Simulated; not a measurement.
**Al3B2N: one candidate of a structure search**

Where does this trial cell of Al3B2N go when cell and atoms are let free?

Method: DFT PBE, scalar-relativistic, plane waves, PAW.

## (1) The structure to begin with

Symmetry: P6/mmm, No. 191, hexagonal system. Conventional cell: a = 5.160 Å, b = 5.160 Å, c = 3.014 Å, α = 90.00°, β = 90.00°, γ = 120.00°. Al (site symmetry mmm) is surrounded by 4 B at 2.12 Å and 4 Al at 2.58 Å and 4 N at 2.99 Å. B (site symmetry -6m2) is surrounded by 6 Al at 2.12 Å. Around N (site symmetry 6/mmm) lie 6 B at 2.98 Å and 12 Al at 2.99 Å and 2 N at 3.01 Å.

Coordinates:

```
CELL_PARAMETERS angstrom
5.16033 0.00000 0.00000
-2.58017 4.46898 0.00000
0.00000 0.00000 3.01354
ATOMIC_POSITIONS crystal
Al 0.00000 0.50000 0.00000
Al 0.50000 0.00000 0.00000
Al 0.50000 0.50000 0.00000
B 0.33333 0.66667 0.50000
B 0.66667 0.33333 0.50000
N 0.00000 0.00000 0.50000
```

Recipe of the guess: species swapped into a database cell of TbB2Rh3 (P6/mmm, No. 191), with N on the Tb sites and Al on the Rh sites. The dimensions are guesses.

## (2) A first look at the guess

Input file input.yaml:

```yaml
crystal:
  lattice:
    - [5.16033175, 0.0, 0.0]
    - [-2.58016587, 4.46897839, 0.0]
    - [0.0, 0.0, 3.01354129]
  atoms:
    - { symbol: Al, position: [0.0, 0.5, 0.0] }
    - { symbol: Al, position: [0.5, 0.0, 0.0] }
    - { symbol: Al, position: [0.5, 0.5, 0.0] }
    - { symbol: B, position: [0.33333333, 0.66666667, 0.5] }
    - { symbol: B, position: [0.66666667, 0.33333333, 0.5] }
    - { symbol: "N", position: [0.0, 0.0, 0.5] }
basis:
  ecutwfc: 420
kpoints:
  mp_grid: { grid: [6, 6, 6] }
hamiltonian:
  xc: pbe
scf:
  occupations: { method: gaussian, width: 0.1 }
  lower_state_search: "off"
output:
  forces: true
  stress: true
  eigenvalues: true
```

Run with:

```
$ dft run input.yaml --threads 1 --pin off --max-ram 2560MiB --backend cpu --events-out ev --progress --plain --runs-dir out
```

The program printed, shortened:

```text
Warning: RAYON_NUM_THREADS=1 ignored (pool sized by the plan → 1); use --threads N
[...]
Pseudopotentials: kind: paw
Pseudopotential: Al, paw, valence charge 3, recommended cutoff 420 eV (normal), Al.paw
Pseudopotential: B, paw, valence charge 3, recommended cutoff 420 eV (normal), B.paw
Pseudopotential: N, paw, valence charge 5, recommended cutoff 420 eV (normal), N.paw
Functional definition: PBE
[...]
Crystal: 6 atoms, lattice volume = 69.497 Å³
Basis set: ecut = 420 eV, 1313 PW (Γ), exchange–correlation on 72×72×48 points (8 copies of the dense FFT grid, shifted against one another)
Bands: 16, of which v1, the nominal top of the filled ones, is band 10 counted from 1 (9 counted from 0)
Symmetry: 24 space group operations
Space group: P6/mmm (ITA 191), of the structure as read, at distance tolerance 4.1e-5 Å
k-points: 28 of 216
[...]
SCF iter   1: F=—  HF=-2300.604523 eV  |F-HF|=—  |Δ(HF+E_count)|=         —  Δρ=4.40e-3  dr2=1.23e-2  ethr=1.77e-3  ⟨swp⟩=6.4  Hψ=2816  notcnv=0
[...]
SCF iter   6: F=-2300.604735 eV  HF=-2300.604736 eV  |F-HF|=7.54e-8  |Δ(HF+E_count)|=   5.94e-8  Δρ=9.46e-6  dr2=8.69e-8  ethr=5.00e-10  ⟨swp⟩=6.1  Hψ=2121  notcnv=0
[...]
SCF converged after 6 iterations
Free energy (F): -2300.604735 eV
[...]
E sigma→0 (E₀):  -2300.595908 eV
Entropy (-TS):   -0.017654 eV (-2.942 meV/atom)
Fermi energy:    7.784934 eV
[...]
--- Forces (eV/Å), atoms counted from 1 ---
  atom   1  Al    -0.00000000     0.00000000    -0.00000000
  atom   2  Al     0.00000000    -0.00000000     0.00000000
  atom   3  Al     0.00000000     0.00000000     0.00000000
  atom   4  B      0.00000000    -0.00000000    -0.00000000
  atom   5  B      0.00000000     0.00000000     0.00000000
  atom   6  N      0.00000000    -0.00000000    -0.00000000
[...]
--- Stress (GPa, compression-positive) ---
       13.938561      -0.000000      -0.000000
       -0.000000      13.938561      -0.000000
       -0.000000      -0.000000      14.551844
  P = ⅓ Tr σ = 14.1430 GPa (141.430 kbar)
--- Band table (eV; the first three rows and the last of 28) ---
  k-point 0: bands = ["-5.9250", "-3.1696", "-0.6637", "2.1913", "2.1913", "3.3940", "3.3940", "6.8742", "8.5877", "8.7213", "9.0399", "9.0399", "11.2827", "12.9109", "14.7515", "14.7515"]
[...]
```

It took 1.6 s on 1 thread of Arm Neoverse V2, shared host; peak memory 0.32 GiB.

The probe gives pressure 14.1 GPa, largest force 0.00 eV/Å, gap on this mesh none (metal). A guess like this is first relaxed loosely on the coarse mesh.

## (3) Spin check on a coarse mesh

input.yaml: that of step 2 with these lines changed.

```diff
@@ -11,3 +11,3 @@
     - { symbol: B, position: [0.66666667, 0.33333333, 0.5] }
-    - { symbol: "N", position: [0.0, 0.0, 0.5] }
+    - { symbol: "N", position: [0.0, 0.0, 0.5], spin: 1.0 }
 basis:
@@ -25 +25,4 @@
   eigenvalues: true
+  populations: true
+magnetization:
+  spin_polarized: true
```

Run with:

```
$ dft run input.yaml --threads 1 --pin off --max-ram 2560MiB --backend cpu --events-out ev --progress --plain --runs-dir out
```

The program printed, shortened:

```text
[...]
SCF converged after 15 iterations
Magnetization: 0.8520 μB (10.4260 up, 9.5740 down)
Absolute magnetization: 1.2520 μB (∫|ρ↑−ρ↓|, with the PAW one-centre terms)
Spin contamination: 0.1908 ħ² per cell (⟨S²⟩ above its minimum at these occupations)
Per-site moments (μB) at R_I (Å): [(-0.007472490287647252, 0.8740176206088884), (-0.007472490287647303, 0.8740176206088883), (-0.007472490287647327, 0.8740176206088883), (-0.009855526774390815, 0.8740176206088883), (-0.009855526774390843, 0.8740176206088883), (1.0131114259715601, [...]
Free energy (F): -2300.636463 eV
[...]
E sigma→0 (E₀):  -2300.627353 eV
Entropy (-TS):   -0.018219 eV (-3.037 meV/atom)
Fermi energy:    7.827549 eV
[...]
--- Forces (eV/Å), atoms counted from 1 ---
  atom   1  Al     0.00000000     0.00000000    -0.00000000
  atom   2  Al    -0.00000000     0.00000000     0.00000000
  atom   3  Al     0.00000000    -0.00000000     0.00000000
  atom   4  B     -0.00000000    -0.00000000    -0.00000000
  atom   5  B     -0.00000000     0.00000000     0.00000000
  atom   6  N      0.00000000     0.00000000     0.00000000
[...]
--- Stress (GPa, compression-positive) ---
       16.182139      -0.000000      -0.000000
       -0.000000      16.182139      -0.000000
        0.000000      -0.000000      14.044104
  P = ⅓ Tr σ = 15.4695 GPa (154.695 kbar)
--- Band table (eV; the first three rows and the last of 56) ---
  k-point 0 ↑: bands = ["-6.3576", "-3.4546", "-0.5933", "2.2476", "2.2476", "3.2048", "3.2048", "6.6565", "8.0507", "8.6089", "8.6089", "8.7998", "11.3239", "12.8963", "14.7307", "14.7307", "16.3207"]
[...]
--- Löwdin populations: 6 sites ---
  site symbol       q [e]    m [muB]
     0     Al      2.1679    -0.0572
     1     Al      2.1679    -0.0572
     2     Al      2.1679    -0.0572
     3      B      3.9197    -0.0320
     4      B      3.9197    -0.0320
     5      N      5.4333     1.0956
  spilling = 0.011174 (of n_electrons = 20.000000)
```

Wall time 6.7 s (1 thread of Arm Neoverse V2, shared host); peak memory 0.34 GiB.

Per atom:

```csv
atom,moment in the atom's sphere (μB),Löwdin electrons
Al1,-0.01,2.17
Al2,-0.01,2.17
Al3,-0.01,2.17
B4,-0.01,3.92
B5,-0.01,3.92
N6,1.01,5.43
```

The Löwdin counts miss 0.22 of the 20 electrons, which the atomic orbitals do not span, so they are no charges.

The same cell is solved with trial moments on N. The largest site moment that stays is 1.01 μB and the cell's total 0.85 μB. The workflow keeps spin only above 0.25 μB on a site, so spin is kept from here on.

## (4) Coarse relaxation

input.yaml: that of step 3 with these lines changed.

```diff
@@ -28 +28,6 @@
   spin_polarized: true
+relax:
+  adjacent_minimum: "off"
+  f_tol: 0.04
+  max_steps: 70
+  cell: { stress_tol: 0.4 }
```

Run with:

```
$ dft run input.yaml --threads 1 --pin off --max-ram 2560MiB --backend cpu --events-out ev --progress --plain --runs-dir out
```

The program printed:

```text
Warning: RAYON_NUM_THREADS=1 ignored (pool sized by the plan → 1); use --threads N
Engine: dft, aarch64-unknown-linux-gnu
[... 5 set-up lines as earlier in the session ...]
  parameter kappa = 0.804
  parameter beta = 0.06672455060314922
  exchange = pbe_x(kappa = kappa, mu = beta*pi^2/3)
  correlation = pbe_c(beta = beta)
Crystal: 6 atoms, lattice volume = 69.497 Å³
Basis set: ecut = 420 eV, 1313 PW (Γ), exchange–correlation on 72×72×48 points (8 copies of the dense FFT grid, shifted against one another)
Bands: 17, of which v1, the nominal top of the filled ones, is band 10 counted from 1 (9 counted from 0)
[... 2 set-up lines as earlier in the session ...]
Magnetic group: BNS 191.233 (UNI 1463), of the structure as read, at distance tolerance 4.1e-5 Å
k-points: 28 of 216
Non-local potential: Al, projectors of the file, l = 0: 2, l = 1: 2, l = 2: 1
Non-local potential: B, projectors of the file, l = 0: 2, l = 1: 2, l = 2: 1
Non-local potential: N, projectors of the file, l = 0: 2, l = 1: 2, l = 2: 1
PAW form: soft (Blöchl's): semilocal exchange-correlation on the pseudo side does not see the compensation charge
PAW one-centre angular grid: Al, 110 points (default); XC on 64 Gauss nodes
PAW one-centre angular grid: B, 110 points (default); XC on 64 Gauss nodes
PAW one-centre angular grid: N, 110 points (default); XC on 64 Gauss nodes
Starting moments: Σ|m| = 1 μB on 1 of 6 sites
Initial wavefunctions: pseudopotential atomic-orbital guess
Functional: x = pbe(κ = 0.804, μ = 0.2195149727645171), c = pbe(β = 0.06672455060314922)
SCF iter   1: F=—  HF=-2312.087593 eV  |F-HF|=—  |Δ(HF+E_count)|=         —  Δρ=1.24e-1 (↑1.24e-1 ↓9.11e-2)  dr2=7.69e1  dr2_m=2.70e-1  M=0.414 μB ∫|m|=0.447 μB  β_m=0.30  ethr=3.10e-3  ⟨swp⟩=6.6  Hψ=5995  notcnv=0
preconditioner: auto → none  [metal: Δε(μ)=0.100 eV  Ē_g=9.715 eV  σ=0.100 eV  W_gap=0.50  n_scr=8 (ndim 8)  ℏωp=19.9 eV  f_vac=0.000  D(μ)=0.62/eV (n_scr^D=0)  sad-step TF]
SCF iter   2: F=—  HF=-2302.200283 eV  |F-HF|=—  |Δ(HF+E_count)|=    9.89e0  Δρ=3.61e-2 (↑3.61e-2 ↓2.94e-2)  dr2=5.01e0  dr2_m=5.25e-2  M=0.941 μB ∫|m|=1.058 μB  β_m=1.00  ethr=3.10e-3  ⟨swp⟩=4.0  Hψ=2776  notcnv=0  defer=102
SCF iter   3: F=—  HF=-2300.850564 eV  |F-HF|=—  |Δ(HF+E_count)|=    1.35e0  Δρ=1.46e-2 (↑1.46e-2 ↓1.15e-2)  dr2=6.61e-1  dr2_m=7.19e-3  M=0.937 μB ∫|m|=1.152 μB  β_m=1.00  ethr=3.10e-3  ⟨swp⟩=2.8  Hψ=2261  notcnv=0  defer=89
SCF iter   4: F=—  HF=-2300.647117 eV  |F-HF|=—  |Δ(HF+E_count)|=   2.03e-1  Δρ=5.09e-3 (↑5.09e-3 ↓4.93e-3)  dr2=5.62e-2  dr2_m=2.84e-4  M=0.854 μB ∫|m|=1.172 μB  β_m=0.30  ethr=3.10e-3  ⟨swp⟩=2.8  Hψ=1880  notcnv=0  defer=90
Mixer restart at iter 4: flushing history
spin-set hold released at iteration 4 (site moments contracting): the magnetisation degrees of freedom join the quasi-Newton model from the next iteration; the mixer history was flushed
SCF iter   5: F=—  HF=-2300.638945 eV  |F-HF|=—  |Δ(HF+E_count)|=   8.17e-3  Δρ=3.59e-3 (↑3.58e-3 ↓3.59e-3)  dr2=2.75e-2  dr2_m=2.39e-4  M=0.837 μB ∫|m|=1.177 μB  β_m=0.53  ethr=2.81e-4  ⟨swp⟩=1.1  Hψ=1149  notcnv=0  defer=89
SCF iter   6: F=—  HF=-2300.673017 eV  |F-HF|=—  |Δ(HF+E_count)|=   3.41e-2  Δρ=8.46e-3 (↑8.46e-3 ↓8.42e-3)  dr2=4.02e-1  dr2_m=1.35e-4  M=0.871 μB ∫|m|=1.190 μB  β_m=0.32  ethr=1.38e-4  ⟨swp⟩=2.0  Hψ=1672  notcnv=0  defer=89  recentre
SCF iter   7: F=—  HF=-2300.636030 eV  |F-HF|=—  |Δ(HF+E_count)|=   3.70e-2  Δρ=6.33e-4 (↑6.33e-4 ↓5.76e-4)  dr2=7.01e-4  dr2_m=5.99e-5  M=0.833 μB ∫|m|=1.197 μB  β_m=0.45  ethr=1.38e-4  ⟨swp⟩=2.3  Hψ=1831  notcnv=0  defer=94
SCF iter   8: F=—  HF=-2300.636288 eV  |F-HF|=—  |Δ(HF+E_count)|=   2.58e-4  Δρ=3.33e-4 (↑3.33e-4 ↓2.15e-4)  dr2=5.67e-5  dr2_m=4.27e-5  M=0.833 μB ∫|m|=1.209 μB  β_m=0.55  ethr=3.51e-6  ⟨swp⟩=2.3  Hψ=1530  notcnv=0  defer=94
SCF iter   9: F=—  HF=-2300.636355 eV  |F-HF|=—  |Δ(HF+E_count)|=   6.70e-5  Δρ=2.93e-4 (↑2.16e-4 ↓2.93e-4)  dr2=1.49e-5  dr2_m=4.02e-5  M=0.836 μB ∫|m|=1.218 μB  β_m=0.78  ethr=2.83e-7  ⟨swp⟩=2.8  Hψ=1457  notcnv=0  defer=94
SCF iter  10: F=—  HF=-2300.636410 eV  |F-HF|=—  |Δ(HF+E_count)|=   5.51e-5  Δρ=2.12e-4 (↑1.53e-4 ↓2.12e-4)  dr2=4.99e-6  dr2_m=2.10e-5  M=0.839 μB ∫|m|=1.228 μB  β_m=0.89  ethr=7.45e-8  ⟨swp⟩=2.0  Hψ=1413  notcnv=0  defer=94
SCF iter  11: F=—  HF=-2300.636457 eV  |F-HF|=—  |Δ(HF+E_count)|=   4.68e-5  Δρ=1.17e-4 (↑7.60e-5 ↓1.17e-4)  dr2=1.17e-5  dr2_m=4.95e-6  M=0.847 μB ∫|m|=1.244 μB  β_m=0.87  ethr=2.49e-8  ⟨swp⟩=3.2  Hψ=1629  notcnv=0  defer=94
SCF iter  12: F=—  HF=-2300.636462 eV  |F-HF|=—  |Δ(HF+E_count)|=   5.06e-6  Δρ=2.98e-5 (↑2.19e-5 ↓2.98e-5)  dr2=5.97e-7  dr2_m=3.74e-7  M=0.851 μB ∫|m|=1.251 μB  β_m=0.93  ethr=2.49e-8  ⟨swp⟩=2.1  Hψ=1426  notcnv=0  defer=94
iter 13 did not close the SCF: its close was put off for a magnetic moment that had not settled (scf_convergence_deferred on its scf_iter line)
SCF iter  13: F=-2300.636462 eV  HF=-2300.636462 eV  |F-HF|=3.42e-8  |Δ(HF+E_count)|=   8.20e-7  Δρ=1.04e-5 (↑6.69e-6 ↓1.04e-5)  dr2=1.47e-8  dr2_m=4.45e-8  M=0.852 μB ∫|m|=1.251 μB  β_m=0.97  ethr=5.00e-10  ⟨swp⟩=9.4  Hψ=5433  notcnv=0
iter 14 did not close the SCF: its close was put off for a magnetic moment that had not settled (scf_convergence_deferred on its scf_iter line)
SCF iter  14: F=-2300.636463 eV  HF=-2300.636463 eV  |F-HF|=4.34e-9  |Δ(HF+E_count)|=   8.08e-8  Δρ=5.25e-6 (↑3.06e-6 ↓5.25e-6)  dr2=8.72e-9  dr2_m=1.07e-8  M=0.852 μB ∫|m|=1.251 μB  β_m=0.98  ethr=7.33e-11  ⟨swp⟩=1.9  Hψ=3060  notcnv=0
SCF iter  15: F=-2300.636463 eV  HF=-2300.636463 eV  |F-HF|=1.78e-9  |Δ(HF+E_count)|=   2.85e-8  Δρ=1.24e-6 (↑1.24e-6 ↓5.37e-7)  dr2=2.26e-9  dr2_m=1.70e-10  M=0.852 μB ∫|m|=1.251 μB  ethr=4.36e-11  ⟨swp⟩=1.8  Hψ=2859  notcnv=0
SCF 1 converged in 15 iterations: F = -2300.636463 eV  dr2 = 2.26e-9
relax step   1: F+E_penalty+E_count = -2300.63646253 eV  Δ(F+E_penalty+E_count) = +0.000e0 eV  max|allowed force component| = 5.089e-17 eV/Å  Δτ_max = 0.0000 Å  P = +15.469 GPa  Ω = 69.497 Å³  (15 SCF iters, dr2 threshold 1.00e-7 eV, accepted)
[... 21 lines left out ...]
relax step   2: F+E_penalty+E_count = -2301.02981180 eV  Δ(F+E_penalty+E_count) = -3.933e-1 eV  max|allowed force component| = 2.082e-17 eV/Å  Δτ_max = 0.0000 Å  P = +7.075 GPa  Ω = 74.605 Å³  energy of the carried Pulay correction = -7.338e-3 eV  (13 SCF iters, dr2 threshold 6.00e-7 eV, accepted)
[... 16 lines left out ...]
relax step   3: F+E_penalty+E_count = -2301.28527633 eV  Δ(F+E_penalty+E_count) = -2.555e-1 eV  max|allowed force component| = 2.544e-17 eV/Å  Δτ_max = 0.0000 Å  P = +1.245 GPa  Ω = 79.823 Å³  energy of the carried Pulay correction = -1.451e-2 eV  (11 SCF iters, dr2 threshold 6.00e-7 eV, accepted)
[... 14 lines left out ...]
relax step   4: F+E_penalty+E_count = -2301.29267153 eV  Δ(F+E_penalty+E_count) = -7.395e-3 eV  max|allowed force component| = 2.698e-17 eV/Å  Δτ_max = 0.0000 Å  P = -0.150 GPa  Ω = 81.070 Å³  energy of the carried Pulay correction = -1.616e-2 eV  (8 SCF iters, dr2 threshold 6.00e-7 eV, accepted)
[... 14 lines left out ...]
relax step   5: F+E_penalty+E_count = -2301.33811390 eV  Δ(F+E_penalty+E_count) = -4.544e-2 eV  max|allowed force component| = 3.624e-17 eV/Å  Δτ_max = 0.0000 Å  P = +0.476 GPa  Ω = 81.070 Å³  stress off target by 6.84e-1 GPa  SCF on the basis re-selected at this cell (its energy is not comparable with the rows above)  (8 SCF iters)
[... 14 lines left out ...]
relax step   6: F+E_penalty+E_count = -2301.33898226 eV  Δ(F+E_penalty+E_count) = -8.684e-4 eV  max|allowed force component| = 5.011e-17 eV/Å  Δτ_max = 0.0000 Å  P = +0.042 GPa  Ω = 81.501 Å³  energy of the carried Pulay correction = -5.577e-4 eV  (7 SCF iters, dr2 threshold 6.00e-7 eV, accepted)
[... 10 lines left out ...]
relax step   7: F+E_penalty+E_count = -2301.33958452 eV  Δ(F+E_penalty+E_count) = -6.023e-4 eV  max|allowed force component| = 3.624e-17 eV/Å  Δτ_max = 0.0000 Å  P = +0.043 GPa  Ω = 81.501 Å³  stress off target by 8.23e-2 GPa  SCF on the basis re-selected at this cell (its energy is not comparable with the rows above)  (6 SCF iters)
basis re-selected at this cell: Δ(F+E_penalty+E_count) = -6.023e-4 eV, ΔP = +0.001 GPa vs the last step (what re-selecting the basis moved, of the pressure what is left beyond the Pulay correction that the steps carried, after the strain that the cell walked since its last selection, with what the two solves' SCF thresholds leave and, on support functions, any second-order correction that the steps lacked; it is no measure of the basis error at this ecutwfc). This SCF's stress stands 8.23e-2 GPa from its target on what of the cell is left free (relax.cell.stress_tol is 4.00e-1 GPa) and its largest allowed force component is 3.62e-17 eV/Å (relax.f_tol is 4.00e-2 eV/Å): within both
SCF converged after 6 iterations
an eigenvalue changed by more than its tolerance at an iteration that met the thresholds in force, so the SCF went on 1 time: the last check found none over its tolerance
Magnetization: 2.1356 μB (11.0678 up, 8.9322 down)
Absolute magnetization: 2.2933 μB (∫|ρ↑−ρ↓|, with the PAW one-centre terms)
Spin contamination: 0.1423 ħ² per cell (⟨S²⟩ above its minimum at these occupations)
Per-site moments (μB) at R_I (Å): [(0.008166930338153255, 0.906138616116383), (0.008166930338153482, 0.906138616116383), (0.008166930338153394, 0.906138616116383), (0.07417442209283355, 0.906138616116383), (0.07417442209283351, 0.906138616116383), (1.8625035531237133, 1.2106147461965786)]
Free energy (F): -2301.339585 eV
Harris-Foulkes:  -2301.339585 eV  (|F-HF|=8.28e-11)
Internal energy: -2301.326377 eV  (E = F + TS)
E sigma→0 (E₀):  -2301.332981 eV
Entropy (-TS):   -0.013208 eV (-2.201 meV/atom)
Fermi energy:    6.197627 eV
--- Per-component energies (eV) ---
  E_band       = 24.543826
  E_kinetic    = 282.986725
  E_local      = -270.493607  (includes V_loc(G=0)·N_el)
  E_nonlocal   = 103.840411
  E_hartree    = 88.063453
  E_xc         = -239.164993
  E_vxc        = -233.558007  (∫ρ·V_xc dr)
  E_paw        = -1685.417583  (= ΣΔE_a)
  E_vpaw       = -34.358609  (= ΣTr[D̂ρ^β])
  E_aug_tail   = 0.000070  (compensation charges beyond the density's cutoff)
  E_ewald      = -581.140852
  E_smearing   = -0.013208  (= −TS)
  E_closure    = 0.000000  (closes the sum)
  Σ components = -2301.339585   (vs F -2301.339585, Δ=0.00e0)
--- Forces (eV/Å), atoms counted from 1 ---
  atom   1  Al    -0.00000000     0.00000000    -0.00000000
  atom   2  Al    -0.00000000    -0.00000000     0.00000000
  atom   3  Al     0.00000000     0.00000000    -0.00000000
  atom   4  B      0.00000000    -0.00000000    -0.00000000
  atom   5  B     -0.00000000     0.00000000     0.00000000
  atom   6  N     -0.00000000     0.00000000     0.00000000
  max |Σ_I F_I| component: 4.63e-18 eV/Å
--- Stress (GPa, compression-positive) ---
        0.082301       0.000000      -0.000000
        0.000000       0.082301      -0.000000
        0.000000      -0.000000      -0.036411
  P = ⅓ Tr σ = 0.0427 GPa (0.427 kbar)
--- Band table (eV; the first three rows and the last of 56) ---
  k-point 0 ↑: bands = ["-7.8045", "-4.9458", "-2.2162", "0.4200", "0.4200", "1.8053", "1.8053", "5.6213", "5.7471", "5.7471", "7.3579", "8.3047", "9.6002", "11.6545", "11.6545", "11.9153", "14.1490"]
  k-point 1 ↑: bands = ["-7.6196", "-4.5715", "-1.8462", "0.8509", "0.8509", "2.1494", "2.1494", "4.2859", "5.3887", "5.9148", "5.9148", "6.5113", "10.1558", "11.2596", "11.2596", "11.8711", "11.8711"]
  k-point 2 ↑: bands = ["-7.2181", "-3.4322", "-0.7406", "1.1950", "2.0477", "2.0477", "3.0324", "3.0324", "3.6231", "3.8259", "6.3912", "6.3912", "8.4461", "8.4461", "9.4429", "9.4429", "11.2181"]
  k-point 27 ↓: bands = ["-4.0423", "-0.5774", "-0.5774", "-0.4236", "-0.4236", "3.0492", "3.4510", "5.2759", "5.2759", "7.3005", "7.4063", "7.4063", "7.6955", "7.6955", "7.8811", "11.8441", "12.4700"]
--- Relaxed structure (5 steps of the walk, 5 accepted, 2 SCFs on fresh bases) ---
  F+E_penalty+E_count = -2301.33958452 eV   max|allowed force component| = 3.624e-17 eV/Å   (the final SCF, on the basis selected at the relaxed cell)
  cell:  # Å, volume = 81.5007 Å³
    - [5.662711753328939, -3.1677886305678795e-9, -7.251898030633676e-34]
    - [-2.831355873921084, 4.904052234275475, 9.208462715857039e-34]
    - [7.528850706277638e-34, 3.7644253531388185e-34, 2.9348236271432206]
  atoms:
    - { symbol: Al, position: [-5.357656972587826e-68, 0.5000000000000001, 1.5581680023033712e-34] }
    - { symbol: Al, position: [0.5000000000000001, 1.6855512223179538e-68, -9.603368824361126e-35] }
    - { symbol: Al, position: [0.5, 0.5, -3.199031006397916e-34] }
    - { symbol: B, position: [0.33333333333333337, 0.6666666666666666, 0.5] }
    - { symbol: B, position: [0.6666666666666667, 0.3333333333333333, 0.5] }
    - { symbol: N, position: [5.192974530685208e-34, 5.693697724011661e-35, 0.5] }
--- Löwdin populations: 6 sites ---
  site symbol       q [e]    m [muB]
     0     Al      2.1961    -0.0322
     1     Al      2.1961    -0.0322
     2     Al      2.1961    -0.0322
     3      B      3.9373     0.1037
     4      B      3.9373     0.1037
     5      N      5.3510     2.0273
  spilling = 0.009308 (of n_electrons = 20.000000)
```

Wall time 36 s (1 thread of Arm Neoverse V2, shared host); peak memory 0.37 GiB.

The steps of the relaxation:

| step | E - E(step 1) (eV/cell) | largest force component (eV/Å) | pressure (GPa) | volume (Å³) |
| --- | --- | --- | --- | --- |
| 1 | 0.0000 | 0.0000 | 15.47 | 69.50 |
| 2 | -0.3933 | 0.0000 | 7.08 | 74.60 |
| 3 | -0.6488 | 0.0000 | 1.24 | 79.82 |
| 4 | -0.6562 | 0.0000 | -0.15 | 81.07 |
| 5 | -0.7017 | 0.0000 | 0.48 | 81.07 |
| 6 | -0.7025 | 0.0000 | 0.04 | 81.50 |
| 7 | -0.7031 | 0.0000 | 0.04 | 81.50 |

Step 1 is the start. Steps 5, 7 each repeat the geometry before them on a plane-wave basis chosen anew, so the energy can jump there without any move.

|  | before | after | change |
| --- | --- | --- | --- |
| a (Å) | 5.160 | 5.663 | +9.7 % |
| b (Å) | 5.160 | 5.663 | +9.7 % |
| c (Å) | 3.014 | 2.935 | -2.6 % |
| volume (Å³/atom) | 11.58 | 13.58 | +17.3 % |
| shortest distance (Å) | 2.119 | 2.197 | +3.7 % |
| space group (0.01 Å) | P6/mmm | P6/mmm | same |

The run keeps the 24 symmetry operations of the start, so it could not have lowered the symmetry.

Site by site:

```csv
atom,moment in the atom's sphere (μB),Löwdin electrons
Al1,0.01,2.20
Al2,0.01,2.20
Al3,0.01,2.20
B4,0.07,3.94
B5,0.07,3.94
N6,1.86,5.35
```

The Löwdin counts miss 0.19 of the 20 electrons, which the atomic orbitals do not span, so they are no charges.

[end of part 1 of 2]
